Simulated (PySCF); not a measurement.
# C2H6BiCl: NMR shieldings

What do calculations give for the NMR shieldings of C2H6BiCl (`[CH3][Bi]([CH3])[Cl]`)?

Programs: PySCF 2.14.0, with routines of our own; each step states its level. All values are computed. Atoms count from 0.

## (1) The system as given

10 atoms, charge 0, multiplicity 1; geometry from: GFN2-xTB.

## (2) Relaxing the molecule at PBE0-D3(BJ)/def2-SVP

The job: settings as JSON, then the geometry in Å.

```
{"job": {"xc": "PBE0", "basis": "def2-SVP", "d3": "d3bj", "grid": 1, "maxiter": 30, "shake": 0.03, "kind": "geom"}, "charge": 0, "multiplicity": 1}
Bi    -0.265090    -0.645120     1.276940
C      1.533270    -0.557800     0.001330
H      1.973810     0.411010     0.079640
H      1.373640    -0.697030    -1.033550
H      2.218760    -1.345580     0.291710
C     -1.251120     1.091110     0.008160
H     -2.270560     1.143820     0.213810
H     -1.038050     0.862080    -1.042520
H     -0.765930     2.033610     0.310030
Cl    -1.384080    -2.372850    -0.101150
```

The run is started by

```
OMP_NUM_THREADS=1 python heavy_run.py task.json out
```

This one command runs all jobs of the session in turn.

Output:

```text
step   0  E = -754.22811903  max force = 0.052128
step   1  E = -754.23655157  max force = 0.008578
step   2  E = -754.23725900  max force = 0.003708
step   3  E = -754.23746964  max force = 0.001435
step   4  E = -754.23750830  max force = 0.001011
step   5  E = -754.23748145  max force = 0.002904
step   6  E = -754.23747890  max force = 0.003599
step   7  E = -754.23754206  max force = 0.002870
step   8  E = -754.23759231  max force = 0.002016
step   9  E = -754.23762535  max force = 0.001253
step  10  E = -754.23764407  max force = 0.000680
step  11  E = -754.23764928  max force = 0.000586
step  12  E = -754.23765123  max force = 0.000585
step  13  E = -754.23765195  max force = 0.000583
step  14  E = -754.23765226  max force = 0.000583
step  15  E = -754.23765239  max force = 0.000580
step  16  E = -754.23765247  max force = 0.000581
step  17  E = -754.23765254  max force = 0.000579
step  18  E = -754.23765261  max force = 0.000581
step  19  E = -754.23765267  max force = 0.000580
step  20  E = -754.23765274  max force = 0.000579
step  21  E = -754.23765280  max force = 0.000580
step  22  E = -754.23765286  max force = 0.000578
step  23  E = -754.23765292  max force = 0.000580
step  24  E = -754.23765297  max force = 0.000578
step  25  E = -754.23765302  max force = 0.000577
step  26  E = -754.23765308  max force = 0.000580
step  27  E = -754.23765312  max force = 0.000578
step  28  E = -754.23765316  max force = 0.000576
step  29  E = -754.23765321  max force = 0.000579
step  30  E = -754.23765324  max force = 0.000577
optimisation not converged
```

Run time: 2.3 min. Hardware: 1 thread of Arm Neoverse V1, shared host; peak memory 0.4 GiB.

Step by step:

```csv
step,energy from step 0 (eV),largest force component (eV/Å)
0,0.0000,2.6805
1,-0.2295,0.4411
2,-0.2487,0.1907
3,-0.2544,0.0738
4,-0.2555,0.0520
5,-0.2548,0.1493
6,-0.2547,0.1851
7,-0.2564,0.1476
8,-0.2578,0.1037
9,-0.2587,0.0644
10,-0.2592,0.0350
11,-0.2593,0.0301
12,-0.2594,0.0301
13,-0.2594,0.0300
14,-0.2594,0.0300
15,-0.2594,0.0298
16,-0.2594,0.0299
17,-0.2594,0.0298
18,-0.2594,0.0299
19,-0.2594,0.0298
20,-0.2594,0.0298
21,-0.2594,0.0298
22,-0.2594,0.0297
23,-0.2594,0.0298
24,-0.2594,0.0297
25,-0.2594,0.0297
26,-0.2594,0.0298
27,-0.2594,0.0297
28,-0.2594,0.0296
29,-0.2594,0.0298
30,-0.2594,0.0297
```

Close pairs (by a distance rule), those that changed most:

```csv
bond,before (Å),after (Å),change (Å)
Bi0–C5,2.366,2.264,-0.102
Bi0–C1,2.207,2.264,+0.058
C5–H6,1.041,1.098,+0.057
C1–H3,1.056,1.098,+0.042
C1–H2,1.067,1.100,+0.033
C1–H4,1.084,1.098,+0.014
Bi0–Cl9,2.477,2.485,+0.008
C5–H8,1.102,1.100,-0.002
```

The final coordinates are the input of the step that follows.

The optimisation stopped before it met its thresholds, so this geometry is not quite a stationary point, and what follows inherits that.

```
                         at the end point                value
  point group (found at 0.08 Å tolerance)                   C1
rotational constants (GHz, main isotopes)  3.259, 1.898, 1.769
                        dipole moment (D)                 3.57
```

## (3) NMR shieldings: PBE0/pcSseg-1 Bi:us-x2c-TZVPall-2c Cl:us-pcSseg-1, spin–orbit

The job: settings as JSON, then the geometry in Å.

```
{"job": {"kind": "hnmr", "xc": "PBE0", "basis": {"default": "pcSseg-1", "Bi": "us-x2c-TZVPall-2c", "Cl": "us-pcSseg-1"}, "rel": "so"}, "charge": 0, "multiplicity": 1}
Bi    -0.238054    -0.471402     1.301135
C      1.586602    -0.547540    -0.037145
H      2.094387     0.427880    -0.012164
H      1.243766    -0.770262    -1.056438
H      2.269015    -1.336000     0.307551
C     -1.253210     1.069552    -0.009969
H     -2.322941     1.107065     0.236440
H     -1.122217     0.778640    -1.060572
H     -0.794922     2.053107     0.172087
Cl    -1.337777    -2.387790     0.163475
```

Method: PBE0/pcSseg-1 Bi:us-x2c-TZVPall-2c Cl:us-pcSseg-1 GIAO NMR shielding, X2C with spin-orbit coupling, screened-nuclear two-electron part, Gaussian nuclei, gas phase.

Output:

```text
spin-free SCF
coarse grid: 40264 points
cycle   1  E = -22076.2644240932  dE = -9.978e-01  |g| = 1.382e+00  |ddm| = 6.338e+00
cycle   2  E = -22076.1814554467  dE =  8.297e-02  |g| = 7.763e-01  |ddm| = 1.424e+00
cycle   3  E = -22076.2526097886  dE = -7.115e-02  |g| = 6.145e-01  |ddm| = 1.485e+00
cycle   4  E = -22076.3358432058  dE = -8.323e-02  |g| = 6.355e-02  |ddm| = 6.480e-01
cycle   5  E = -22076.3366316452  dE = -7.884e-04  |g| = 2.126e-02  |ddm| = 8.378e-02
cycle   6  E = -22076.3367087761  dE = -7.713e-05  |g| = 9.084e-03  |ddm| = 2.687e-02
cycle   7  E = -22076.3367251493  dE = -1.637e-05  |g| = 1.208e-03  |ddm| = 8.690e-03
cycle   8  E = -22076.3367254791  dE = -3.298e-07  |g| = 1.813e-04  |ddm| = 1.434e-03
final grid: 81592 points
cycle   9  E = -22076.3125461468  dE = -2.498e-05  |g| = 1.863e-03  |ddm| = 2.388e-03
cycle  10  E = -22076.3125461448  dE =  2.008e-09  |g| = 2.670e-04  |ddm| = 4.333e-04
cycle  11  E = -22076.3125461428  dE =  1.965e-09  |g| = 2.895e-04  |ddm| = 4.845e-04
cycle  12  E = -22076.3125461560  dE = -1.320e-08  |g| = 1.598e-05  |ddm| = 2.495e-04
cycle  13  E = -22076.3125461561  dE = -6.185e-11  |g| = 5.094e-06  |ddm| = 2.019e-05
converged SCF energy = -22076.3125461561
two-component SCF
cycle   1  E = -22061.4977173201  dE = -2.206e+04  |FDS-SDF| = 5.284e+02
cycle   2  E = -22103.1255312607  dE = -4.163e+01  |FDS-SDF| = 2.183e+00
cycle   3  E = -22103.1332933464  dE = -7.762e-03  |FDS-SDF| = 1.171e-01
cycle   4  E = -22103.1336216996  dE = -3.284e-04  |FDS-SDF| = 5.695e-02
cycle   5  E = -22103.1337732240  dE = -1.515e-04  |FDS-SDF| = 1.552e-02
cycle   6  E = -22103.1338118200  dE = -3.860e-05  |FDS-SDF| = 3.863e-03
cycle   7  E = -22103.1338192603  dE = -7.440e-06  |FDS-SDF| = 1.752e-03
cycle   8  E = -22103.1338211059  dE = -1.846e-06  |FDS-SDF| = 5.556e-04
cycle   9  E = -22103.1338212363  dE = -1.304e-07  |FDS-SDF| = 1.726e-04
cycle  10  E = -22103.1338212501  dE = -1.378e-08  |FDS-SDF| = 5.014e-05
converged, E = -22103.1338212501

Field gradients (au) and densities at the nuclei (bohr^-3)
atom        Vxx        Vyy        Vzz        centre      nuclear mean
  0 Bi    -1.9647   -10.5519    12.5166    2943293.979    2704480.015
  1 C     -0.0368    -0.0708     0.1076        114.490        114.490
  2 H     -0.1474    -0.1516     0.2990          0.374          0.374
  3 H     -0.1459    -0.1532     0.2991          0.371          0.371
  4 H     -0.1478    -0.1527     0.3004          0.374          0.374
  5 C     -0.0350    -0.0708     0.1058        114.489        114.489
  6 H     -0.1475    -0.1525     0.3000          0.373          0.373
  7 H     -0.1467    -0.1535     0.3002          0.372          0.372
  8 H     -0.1473    -0.1512     0.2985          0.374          0.374
  9 Cl    -1.1524    -1.2538     2.4063       3266.692       3266.591
without picture change
  0 Bi                          14.2697                   7899243.989

Core orbital energies (eV)
atom   shell        mean    spread
  0 Bi 1s       -90445.698   0.000
  0 Bi 2s       -16286.418   0.000
  0 Bi 3s        -3950.258   0.000
  0 Bi 4s         -916.491   0.000
  0 Bi 5s         -163.381   0.000
  0 Bi 6s          -17.824   0.000
  0 Bi 2p1/2    -15642.966   0.000
  0 Bi 2p3/2    -13331.656   0.012
  0 Bi 3p1/2     -3659.627   0.000
  0 Bi 3p3/2     -3139.684   0.030
  0 Bi 4p1/2      -789.773   0.000
  0 Bi 4p3/2      -661.127   0.063
  0 Bi 5p1/2      -118.853   0.000
  0 Bi 5p3/2       -94.169   0.136
  0 Bi 3d3/2     -2665.103   0.127
  0 Bi 3d5/2     -2555.015   0.388
  0 Bi 4d3/2      -454.960   0.071
  0 Bi 4d5/2      -430.656   0.099
  0 Bi 5d3/2       -31.472   0.170
  0 Bi 5d5/2       -28.364   0.241
  0 Bi 4f5/2      -161.153   0.093
  0 Bi 4f7/2      -155.765   0.106
  9 Cl 1s        -2776.031   0.000
  9 Cl 2s         -259.843   0.000
  9 Cl 3s          -21.672   0.000
  9 Cl 2p1/2      -197.508   0.000
  9 Cl 2p3/2      -195.830   0.110

Shielding tensors (ppm)
atom      isotropic    diamagn.    paramagn.     s11        s22        s33       span
  0 Bi     7813.38     8987.81    -1174.43    5668.69    8031.99    9739.46    4070.77
  1 C       143.71      248.87     -105.16      91.57     131.33     208.22     116.65
  2 H        30.25       29.70        0.56      24.18      26.24      40.35      16.17
  3 H        28.33       30.15       -1.82      21.73      25.61      37.63      15.90
  4 H        29.80       28.32        1.48      23.87      26.88      38.66      14.78
  5 C       144.24      248.75     -104.51      92.07     130.85     209.81     117.74
  6 H        29.78       28.37        1.41      23.89      26.65      38.81      14.92
  7 H        28.13       30.35       -2.22      21.78      25.26      37.35      15.57
  8 H        30.50       29.45        1.05      24.98      25.75      40.76      15.78
  9 Cl     1008.74     1130.80     -122.06     913.92    1036.59    1075.70     161.79
```

Run time: 6.1 min. Hardware: 1 thread of Arm Neoverse V1, shared host; peak memory 1.5 GiB.

Key values:

```
                       quantity        value
energy from spin-orbit coupling  -26.8213 Eh
```

## (4) NMR shieldings: PBE0/pcSseg-1 Bi:us-x2c-TZVPall-2c Cl:us-pcSseg-1, spin-free

Settings changed since step 3:

```diff
@@ -1,2 +1,2 @@
-{"job": {"kind": "hnmr", "xc": "PBE0", "basis": {"default": "pcSseg-1", "Bi": "us-x2c-TZVPall-2c", "Cl": "us-pcSseg-1"}, "rel": "so"}, "charge": 0, "multiplicity": 1}
+{"job": {"kind": "hnmr", "xc": "PBE0", "basis": {"default": "pcSseg-1", "Bi": "us-x2c-TZVPall-2c", "Cl": "us-pcSseg-1"}, "rel": "sf"}, "charge": 0, "multiplicity": 1}
 Bi    -0.238054    -0.471402     1.301135
```

Method: PBE0/pcSseg-1 Bi:us-x2c-TZVPall-2c Cl:us-pcSseg-1 GIAO NMR shielding, spin-free X2C, Gaussian nuclei, gas phase.

Output:

```text
spin-free SCF
coarse grid: 40264 points
cycle   1  E = -22076.2644240932  dE = -9.978e-01  |g| = 1.382e+00  |ddm| = 6.338e+00
cycle   2  E = -22076.1814554467  dE =  8.297e-02  |g| = 7.763e-01  |ddm| = 1.424e+00
cycle   3  E = -22076.2526097886  dE = -7.115e-02  |g| = 6.145e-01  |ddm| = 1.485e+00
cycle   4  E = -22076.3358432058  dE = -8.323e-02  |g| = 6.355e-02  |ddm| = 6.480e-01
cycle   5  E = -22076.3366316452  dE = -7.884e-04  |g| = 2.126e-02  |ddm| = 8.378e-02
cycle   6  E = -22076.3367087761  dE = -7.713e-05  |g| = 9.084e-03  |ddm| = 2.687e-02
cycle   7  E = -22076.3367251493  dE = -1.637e-05  |g| = 1.208e-03  |ddm| = 8.690e-03
cycle   8  E = -22076.3367254791  dE = -3.298e-07  |g| = 1.813e-04  |ddm| = 1.434e-03
final grid: 81592 points
cycle   9  E = -22076.3125461468  dE = -2.498e-05  |g| = 1.863e-03  |ddm| = 2.388e-03
cycle  10  E = -22076.3125461448  dE =  2.008e-09  |g| = 2.670e-04  |ddm| = 4.333e-04
cycle  11  E = -22076.3125461428  dE =  1.965e-09  |g| = 2.895e-04  |ddm| = 4.845e-04
cycle  12  E = -22076.3125461560  dE = -1.320e-08  |g| = 1.598e-05  |ddm| = 2.495e-04
cycle  13  E = -22076.3125461561  dE = -6.185e-11  |g| = 5.094e-06  |ddm| = 2.019e-05
converged SCF energy = -22076.3125461561
check of the scalar solution
cycle   1  E = -22076.3125461562  dE = -2.208e+04  |FDS-SDF| = 6.235e+00
cycle   2  E = -22076.3136906416  dE = -1.144e-03  |FDS-SDF| = 3.567e-03
cycle   3  E = -22076.3136906424  dE = -7.276e-10  |FDS-SDF| = 2.628e-05
converged, E = -22076.3136906424

Field gradients (au) and densities at the nuclei (bohr^-3)
atom        Vxx        Vyy        Vzz        centre      nuclear mean
  0 Bi    -2.2006   -10.0246    12.2252    2920521.884    2682290.714
  1 C     -0.0284    -0.0628     0.0913        114.484        114.484
  2 H     -0.1473    -0.1521     0.2994          0.374          0.374
  3 H     -0.1458    -0.1537     0.2995          0.371          0.371
  4 H     -0.1477    -0.1531     0.3008          0.374          0.374
  5 C     -0.0264    -0.0631     0.0895        114.484        114.484
  6 H     -0.1474    -0.1530     0.3003          0.373          0.373
  7 H     -0.1466    -0.1540     0.3006          0.372          0.372
  8 H     -0.1472    -0.1517     0.2989          0.374          0.374
  9 Cl    -1.1687    -1.2710     2.4397       3266.705       3266.604
without picture change
  0 Bi                          15.2946                   7900961.320

Core orbital energies (eV)
atom   shell        mean    spread
  0 Bi 1s       -90473.242   0.000
  0 Bi 2s       -16293.309   0.000
  0 Bi 3s        -3952.576   0.000
  0 Bi 4s         -917.302   0.000
  0 Bi 5s         -163.664   0.000
  0 Bi 6s          -17.917   0.000
  0 Bi 2p       -14014.762   0.020
  0 Bi 3p        -3295.349   0.053
  0 Bi 4p         -699.732   0.110
  0 Bi 5p         -101.659   0.237
  0 Bi 3d        -2599.975   0.673
  0 Bi 4d         -440.734   0.130
  0 Bi 5d          -29.767   0.351
  0 Bi 4f         -158.502   0.114
  9 Cl 1s        -2776.097   0.000
  9 Cl 2s         -259.907   0.000
  9 Cl 3s          -21.732   0.000
  9 Cl 2p         -196.454   0.174

Shielding tensors (ppm)
atom      isotropic    diamagn.    paramagn.     s11        s22        s33       span
  0 Bi     3752.83    10479.80    -6726.98    2368.38    3634.36    5255.74    2887.36
  1 C       164.54      248.51      -83.97     138.35     165.66     189.60      51.24
  2 H        30.58       29.70        0.89      25.10      26.91      39.74      14.64
  3 H        29.92       30.14       -0.22      24.52      27.86      37.38      12.86
  4 H        29.72       28.24        1.49      24.43      26.52      38.23      13.80
  5 C       165.05      248.41      -83.35     139.32     166.38     189.46      50.14
  6 H        29.79       28.30        1.49      24.48      26.70      38.19      13.71
  7 H        29.82       30.33       -0.50      24.55      27.60      37.32      12.77
  8 H        30.70       29.44        1.26      25.36      26.69      40.05      14.70
  9 Cl      968.22     1149.67     -181.45     894.15     973.95    1036.56     142.41
```

It took 88 s on 1 thread of Arm Neoverse V1, shared host; peak memory 1.2 GiB.

## (5) Shieldings side by side

```csv
run,Bi0,Cl9,C1,C5,H7,H3,H2,time
"step 3, PBE0/pcSseg-1 Bi:us-x2c-TZVPall-2c Cl:us-pcSseg-1, spin–orbit",7813.4,1008.7,143.7,144.2,28.1,28.3,30.3,6.1 min
"step 4, PBE0/pcSseg-1 Bi:us-x2c-TZVPall-2c Cl:us-pcSseg-1, spin-free",3752.8,968.2,164.5,165.1,29.8,29.9,30.6,88 s
```

## (6) Results

| quantity | value |
| --- | --- |
| point group | C1 |
| rotational constants (main isotopes) | 3.26, 1.90, 1.77 GHz |
| energy from spin-orbit coupling (step 3, PBE0/pcSseg-1 Bi:us-x2c-TZVPall-2c Cl:us-pcSseg-1, spin–orbit) | -26.8213 Eh |
| shieldings (step 3, PBE0/pcSseg-1 Bi:us-x2c-TZVPall-2c Cl:us-pcSseg-1, spin–orbit) | Bi0 7813.4, C1 143.7, C5 144.2, Cl9 1008.7 ppm |
| shieldings (step 4, PBE0/pcSseg-1 Bi:us-x2c-TZVPall-2c Cl:us-pcSseg-1, spin-free) | Bi0 3752.8, C1 164.5, C5 165.1, Cl9 968.2 ppm |

What this shows: The start was shaken at random, so part of the energy gained undoes that. Over 30 steps the energy fell by 0.259 eV; of the close pairs, Bi0–C5 changed most, 2.366 to 2.264 Å. No frequency check was run at this level, so the end point may be a saddle. A contracted two-component basis is stiff near heavy nuclei, so the absolute shieldings of the heavy atoms from it are rough. In step 3, Bi0 has the widest tensor, 4071 ppm. Bi0 moves most between the runs, by 4061 ppm; the labels say what changes from run to run.
